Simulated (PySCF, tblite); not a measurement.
**C₄H₁₀AsN: geometry, infrared bands and NMR shifts**

What infrared bands and NMR shifts should C₄H₁₀AsN (`C1C[AsH]CCN1`) show?

Computed with tblite 0.8.0 and PySCF 2.14.0, with density-fitted response routines of our own, on a single molecule in the gas phase. Atoms count from 0, in the outputs and in this text.

### Step 1. The starting structure

16 atoms, charge 0, multiplicity 1; geometry from: force field or distance geometry start.

Bonds of the start (Å): C0–C1 1.54, C1–As2 1.96, As2–C3 1.98, C3–C4 1.55, C4–N5 1.47, N5–C0 1.48, C0–H6 1.10, C0–H7 1.12, C1–H8 1.10, C1–H9 1.11, As2–H10 1.56, C3–H11 1.11, C3–H12 1.09, C4–H13 1.10, C4–H14 1.11, N5–H15 1.03.

### Step 2. Optimising the geometry with GFN2-xTB

The job: settings as JSON, then the geometry in Å.

```
{"job": {"kind": "relax", "xc": "GFN2-xTB", "basis": "xTB"}, "charge": 0, "multiplicity": 1}
C      1.171400    -0.769800     0.352500
C      1.481800     0.570300    -0.336500
As     0.119100     1.926300     0.056100
C     -1.380400     0.740600    -0.455300
C     -1.271500    -0.626600     0.259000
N     -0.078400    -1.368000    -0.168300
H      2.002100    -1.466900     0.158200
H      1.106400    -0.628800     1.460000
H      1.574000     0.422400    -1.424300
H      2.457300     0.939000     0.055000
H      0.023300     1.589100     1.575900
H     -2.336100     1.216800    -0.148400
H     -1.390800     0.599500    -1.539100
H     -1.280700    -0.495100     1.353100
H     -2.169400    -1.218000    -0.010500
H     -0.035600    -1.421700    -1.198700
```

Started as:

```bash
OMP_NUM_THREADS=1 python probes_run.py task.json out
```

The driver reads the jobs from task.json and runs them one after another.

Standard output:

```text
step      E/eV     max force
  0    -515.13733    1.015
  1    -515.20491    0.681
  2    -515.24867    0.326
  3    -515.26456    0.278
  4    -515.27218    0.180
  5    -515.27759    0.179
  6    -515.28191    0.172
  7    -515.28468    0.146
  8    -515.28633    0.094
  9    -515.28729    0.082
 10    -515.28812    0.075
 11    -515.28908    0.098
 12    -515.29024    0.112
 13    -515.29144    0.102
 14    -515.29250    0.106
 15    -515.29328    0.072
 16    -515.29374    0.050
 17    -515.29396    0.032
 18    -515.29410    0.039
 19    -515.29421    0.040
 20    -515.29432    0.034
 21    -515.29440    0.031
 22    -515.29447    0.030
 23    -515.29453    0.029
 24    -515.29461    0.025
 25    -515.29468    0.026
 26    -515.29474    0.020
 27    -515.29478    0.024
 28    -515.29483    0.029
 29    -515.29488    0.032
 30    -515.29494    0.028
 31    -515.29500    0.021
 32    -515.29503    0.012
 33    -515.29506    0.016
 34    -515.29510    0.020
 35    -515.29513    0.017
 36    -515.29516    0.012
 37    -515.29519    0.011
 38    -515.29521    0.017
 39    -515.29524    0.021
 40    -515.29527    0.018
 41    -515.29530    0.011
 42    -515.29533    0.009
```

The steps of the relaxation: (not every step is listed)

```
step  energy from step 0 (eV)  largest force (eV/Å)
   0                   0.0000                1.0153
   1                  -0.0676                0.6813
   2                  -0.1113                0.3261
   3                  -0.1272                0.2778
   4                  -0.1349                0.1796
   5                  -0.1403                0.1789
   6                  -0.1446                0.1723
   7                  -0.1473                0.1460
   8                  -0.1490                0.0937
  10                  -0.1508                0.0748
  12                  -0.1529                0.1120
  14                  -0.1552                0.1063
  16                  -0.1564                0.0500
  18                  -0.1568                0.0393
  20                  -0.1570                0.0342
  22                  -0.1571                0.0298
  24                  -0.1573                0.0245
  26                  -0.1574                0.0203
  28                  -0.1575                0.0286
  30                  -0.1576                0.0280
  32                  -0.1577                0.0119
  34                  -0.1578                0.0203
  36                  -0.1578                0.0124
  37                  -0.1579                0.0114
  38                  -0.1579                0.0173
  39                  -0.1579                0.0211
  40                  -0.1579                0.0185
  41                  -0.1580                0.0114
  42                  -0.1580                0.0087
```

Close pairs (by a distance rule), those that changed most:

```
   bond  before (Å)  after (Å)  change (Å)
As2–H10       1.560      1.513      -0.047
  C0–N5       1.480      1.447      -0.033
 C1–As2       1.962      1.985      +0.023
  C0–H7       1.118      1.096      -0.022
  C4–N5       1.468      1.447      -0.021
  C1–H9       1.114      1.094      -0.020
 C3–H11       1.111      1.094      -0.017
  C3–C4       1.546      1.530      -0.016
```

The next job starts from the end point, and lists it.

### Step 3. Infrared spectrum with GFN2-xTB

The job: settings as JSON, then the geometry in Å.

```
{"job": {"kind": "ir", "xc": "GFN2-xTB", "basis": "xTB"}, "charge": 0, "multiplicity": 1}
C      1.158795    -0.774570     0.327090
C      1.504524     0.577873    -0.300233
As     0.113369     1.958503     0.015354
C     -1.398415     0.747993    -0.419309
C     -1.265126    -0.632419     0.227753
N     -0.075751    -1.374957    -0.131527
H      1.961189    -1.493151     0.121858
H      1.081168    -0.661846     1.414908
H      1.623630     0.463165    -1.383906
H      2.462613     0.928843     0.093665
H      0.037241     1.691356     1.502805
H     -2.337583     1.210837    -0.103140
H     -1.441516     0.642909    -1.509668
H     -1.263876    -0.524405     1.318904
H     -2.126440    -1.253279    -0.045813
H     -0.041420    -1.497906    -1.140151
```

Standard output:

```text
mode    cm-1     km/mol
  1     143.3      4.14
  2     210.9      0.02
  3     257.1      4.64
  4     378.3      8.07
  5     383.6      1.75
  6     508.6      4.99
  7     541.4     44.03
  8     547.9     21.87
  9     670.2      0.00
 10     713.8     65.52
 11     780.9     17.54
 12     818.4     74.68
 13     840.3     40.12
 14     924.3      4.15
 15     942.5     17.47
 16     978.9     18.03
 17    1022.3     46.26
 18    1045.4     33.28
 19    1083.7      0.01
 20    1127.1      4.39
 21    1171.6     26.85
 22    1202.2      9.86
 23    1237.9      1.51
 24    1262.5      2.36
 25    1301.0      1.47
 26    1314.7      0.18
 27    1337.8     30.92
 28    1412.0     17.81
 29    1448.7      0.20
 30    1450.4      0.40
 31    1472.0      0.02
 32    1481.7      4.09
 33    1859.1    758.30
 34    2903.9     11.26
 35    2907.7     50.38
 36    2912.9     39.88
 37    2916.2    125.31
 38    2923.7      4.89
 39    2927.8    119.85
 40    2936.8    138.37
 41    2937.1     14.93
 42    3344.2     17.91
```

Which atoms move in the most intense modes:

```
cm⁻¹  km/mol                        atoms
 714    65.5           H10 54 %, H15 10 %
 818    74.7  H15 40 %, N5 20 %, H10 16 %
1022    46.3            H8 13 %, H12 13 %
1859   758.3                     H10 99 %
2908    50.4            H8 38 %, H12 32 %
2916   125.3            H14 39 %, H6 35 %
2928   119.8            H7 43 %, H13 34 %
2937   138.4            H9 44 %, H11 24 %
```

### Step 4. Shielding tensors: PBE0/pcSseg-1

Same as in step 3 but for these lines:

```diff
@@ -1,2 +1,2 @@
-{"job": {"kind": "ir", "xc": "GFN2-xTB", "basis": "xTB"}, "charge": 0, "multiplicity": 1}
+{"job": {"kind": "nmr", "xc": "PBE0", "basis": "pcSseg-1"}, "charge": 0, "multiplicity": 1}
 C      1.158795    -0.774570     0.327090
```

Level: GIAO PBE0/pcSseg-1 NMR shielding, non-relativistic, gas phase.

Standard output:

```text
coarse grid: 57896 points
cycle   1  E = -2448.2184466425  dE = -2.392e-01  |g| = 7.631e-01  |ddm| = 3.631e+00
cycle   2  E = -2448.2043023924  dE =  1.414e-02  |g| = 6.632e-01  |ddm| = 8.729e-01
cycle   3  E = -2448.2637258964  dE = -5.942e-02  |g| = 1.475e-01  |ddm| = 6.157e-01
cycle   4  E = -2448.2687707625  dE = -5.045e-03  |g| = 2.830e-02  |ddm| = 1.680e-01
cycle   5  E = -2448.2689382569  dE = -1.675e-04  |g| = 5.591e-03  |ddm| = 2.780e-02
cycle   6  E = -2448.2689440579  dE = -5.801e-06  |g| = 1.320e-03  |ddm| = 7.107e-03
final grid: 122624 points
cycle   7  E = -2448.2690188687  dE =  1.356e-07  |g| = 1.711e-03  |ddm| = 4.249e-03
cycle   8  E = -2448.2690183072  dE =  5.615e-07  |g| = 2.404e-03  |ddm| = 3.792e-03
cycle   9  E = -2448.2690194970  dE = -1.190e-06  |g| = 1.236e-04  |ddm| = 2.064e-03
cycle  10  E = -2448.2690195008  dE = -3.830e-09  |g| = 3.045e-05  |ddm| = 1.848e-04
cycle  11  E = -2448.2690195009  dE = -8.822e-11  |g| = 2.339e-06  |ddm| = 1.808e-05
converged SCF energy = -2448.2690195009

GIAO shielding tensors (ppm)
atom      isotropic    diamagn.    paramagn.     s11        s22        s33       span
  0 C      130.550     243.335    -112.786    118.668    130.026    142.955     24.287
  1 C      162.428     248.702     -86.274    140.977    167.440    178.867     37.890
  2 As    1489.318    2873.353   -1384.035   1428.861   1471.640   1567.454    138.593
  3 C      162.449     248.712     -86.263    140.972    167.457    178.918     37.947
  4 C      130.562     243.323    -112.761    118.678    130.037    142.972     24.294
  5 N      204.006     320.024    -116.018    175.530    178.837    257.651     82.120
  6 H       27.947      28.731      -0.783     22.124     27.187     34.531     12.408
  7 H       28.776      29.937      -1.161     24.745     27.979     33.604      8.859
  8 H       30.538      30.549      -0.011     26.745     28.320     36.550      9.806
  9 H       30.392      29.676       0.716     25.708     27.768     37.698     11.990
 10 H       28.080      29.613      -1.532     23.444     23.803     36.993     13.550
 11 H       30.392      29.676       0.716     25.706     27.770     37.700     11.994
 12 H       30.537      30.548      -0.010     26.744     28.319     36.549      9.806
 13 H       28.775      29.930      -1.156     24.743     27.977     33.604      8.861
 14 H       27.949      28.728      -0.780     22.126     27.188     34.533     12.407
 15 H       31.737      33.385      -1.648     25.321     30.705     39.184     13.863
```

It took 24 s on 1 thread of Arm Neoverse V2, shared host; peak memory 0.85 GiB.

Shifts follow as δ = σ(reference) − σ, with reference shieldings (ppm) from runs at the same level and on the same kind of geometry: ¹H TMS 31.72, ¹³C TMS 186.9, ¹⁵N NH3 267.7, ⁷⁵As AsH3 1989. The references are single molecules in the gas phase, so shifts against H2O, NH3, PH3, H3PO4 or CFCl3 are not on the usual liquid scales and can be off by tens of ppm. Shifts against hydride references such as AlH4− lie on their own scale. Atoms listed in one row are averaged.

```
           atoms                                                 environment  σ (ppm)  δ (ppm)
          C0, C4                                         sp3 CH2 bonded to N    130.6     56.4
          C1, C3                                        sp3 CH2 bonded to As    162.4     24.5
             H10  hydrogen on an arsenic bonded to 2 C, in a 6-membered ring    28.08     3.64
H6, H7, H13, H14                          hydrogen on an sp3 CH2 bonded to N    28.36     3.36
H8, H9, H11, H12                         hydrogen on an sp3 CH2 bonded to As    30.46     1.25
             H15                               hydrogen on an amine nitrogen    31.74    -0.02
             As2              arsenic bonded to 2 C, H, in a 6-membered ring     1489      499
              N5                                              amine nitrogen    204.0     63.7
```

The run also stored atomic charges by several schemes (e):

```
 atoms  Mulliken    IAO  Hirshfeld  ESP fit
C0, C4     -0.03  -0.15      -0.03    -0.03
C1, C3     -0.38  -0.46      -0.13     0.01
   As2      0.08   0.34       0.15    -0.27
    N5     -0.47  -0.41      -0.17    -0.68
```

Mayer bond orders: C0–C1 0.99, C1–As2 1.00, As2–C3 1.00, C3–C4 0.99, C4–N5 1.01, N5–C0 1.01.

Ring of atoms C0, C1, As2, C3, C4, N5: NICS(0) 0.0, NICS(1) -1.1, NICS(1)zz 5.8 ppm (means of both faces).

### Step 5. Summary of results

| quantity | value |
| --- | --- |
| strongest single infrared mode (GFN2-xTB) | 1859 cm⁻¹, 758 km/mol |
| zero-point energy (GFN2-xTB) | 83.7 kcal/mol |
| ¹³C shifts against TMS (PBE0/pcSseg-1, means over atoms taken as alike) | 56.4, 24.5 ppm |
| ¹H shifts against TMS (PBE0/pcSseg-1, means over atoms taken as alike) | 3.64, 3.36, 1.25, -0.02 ppm |
| ⁷⁵As shifts against AsH3 (PBE0/pcSseg-1) | 499 ppm |
| ¹⁵N shifts against NH3 (PBE0/pcSseg-1) | 63.7 ppm |

**Reading.** The optimisation took 42 steps and gained 0.158 eV; among the close pairs (by a distance rule), As2–H10 changed most, from 1.560 to 1.513 Å. All 42 modes are real, so the xTB geometry is a minimum. The strongest single mode, at 1859 cm⁻¹, moves mainly H10. Unscaled tight-binding wavenumbers are off by several per cent, some by more. Its intensities can rank the bands wrongly. The most deshielded carbon is C0, C4 (mean) (sp3 CH2 bonded to N), at 56.4 ppm: deshielded by the electronegative neighbour. At PBE0/pcSseg-1: Shielding is most anisotropic at As2 (span 139 ppm, paramagnetic term -1384 ppm). Spin-orbit coupling is left out, which matters for shieldings and couplings at and beside the heavy atoms.
